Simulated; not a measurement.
# HfI: one candidate structure, part 3 of 3

Aim: relax HfI from this start, AuCd (B19) type (Pmma, No. 51), and see where it ends.

DFT PBE, scalar-relativistic, plane waves, PAW. Earlier steps stand in the parts before.

**6. Variant: hubbard.sites [{species: Hf, l: d, u_eff: 1.0}], hubbard.double_counting fll, occupations.method fermi_dirac, occupations.width 0.001, n_extra_bands 2**

input.yaml

```yaml
crystal:
  lattice:
    - [5.034583901, 0.0, 0.0]
    - [0.0, 3.5272567935, 0.0]
    - [0.0, 0.0, 5.2228495209]
  atoms:
    - { symbol: Hf, position: [0.75, 0.0, 0.7086766176] }
    - { symbol: Hf, position: [0.25, 0.0, 0.2913233824] }
    - { symbol: I, position: [0.75, 0.5, 0.238961375] }
    - { symbol: I, position: [0.25, 0.5, 0.761038625] }
basis:
  ecutwfc: 420
kpoints:
  mp_grid: { grid: [10, 12, 10] }
hamiltonian:
  xc: pbe
  hubbard: { sites: [{ species: Hf, l: d, u_eff: 1.0 }], double_counting: fll }
scf:
  occupations: { method: fermi_dirac, width: 0.001 }
  n_extra_bands: 2
output:
  forces: true
  eigenvalues: true
  stress: true
```

The run is started by

```console
> dft run input.yaml --threads 1 --pin off --max-ram 2560MiB --backend cpu --events-out ev --progress --plain --runs-dir out
```

Output (excerpt; [...] marks lines left out):

```text
Warning: RAYON_NUM_THREADS=1 ignored (pool sized by the plan → 1); use --threads N
Hf: projections on atomic orbitals take those of the free atom [Kr 4d10] 4f14 5s2 5p6 5d2 6s2, of charge +0.00 (hamiltonian.pseudopotentials.projection_atoms); the dataset's partial waves leave at most 4.9e-5 of an orbital's norm unspanned inside its sphere
[...]
  atom   1  Hf    -0.00000000    -0.00000000     0.05616808
  atom   2  Hf     0.00000000     0.00000000    -0.05616808
  atom   3  I      0.00000000     0.00000000    -0.07810907
  atom   4  I     -0.00000000    -0.00000000     0.07810907
[...]
--- Stress (GPa, compression-positive) ---
        1.488339      -0.000000      -0.000000
       -0.000000       1.533900       0.000000
       -0.000000       0.000000       1.035789
  P = ⅓ Tr σ = 1.3527 GPa (13.527 kbar)
--- Band table (eV; the first three rows and the last of 252) ---
[...]
Occupation matrices written to <dir>
```

Wall time 94 s (1 thread of Intel Xeon Platinum 8488C (Sapphire Rapids), shared host); peak memory 1.7 GiB.

```tsv
run	ending	energy change	pressure (GPa)	gap (eV)	force (eV/Å)	cycles	time
step 5	converged	0	0.0	0.00	0.00	-	11 min
variant	converged	+508.9 meV/atom (σ→0) (U changed: no physical gain or loss)	1.4	0.00	0.08	10	94 s
```

Changing the Hubbard U, smearing and band count moves the energy by +508.9 meV/atom (σ→0 values), and the pressure goes from 0.0 to 1.4 GPa and the largest force goes from 0.00 to 0.08 eV/Å. The U term adds an energy of its own, so the shift says nothing about which run is better.

**7. Results**

This closing draws on all 3 parts. Changes of volume or cell count from the first structure of part 1.

Formation energies count from the elements, computed with the same settings in runs not shown here.

| quantity | value |
| --- | --- |
| cell | a = 5.035 Å, b = 3.527 Å, c = 5.223 Å, α = 90.00°, β = 90.00°, γ = 90.00° |
| space group | Pmma (No. 51) |
| volume | 23.19 Å³/atom |
| gap on the mesh | none (metal) |
| formation energy from the elements | +0.311 eV/atom |

**Reading.** The space group stayed Pmma, and from the first guess the volume went from 31.14 to 23.19 Å³/atom. The formation energy of +0.31 eV/atom is positive, so the elements lie lower than this structure; another structure of the compound can lie lower. The runs treat Hf, I without spin-orbit coupling.
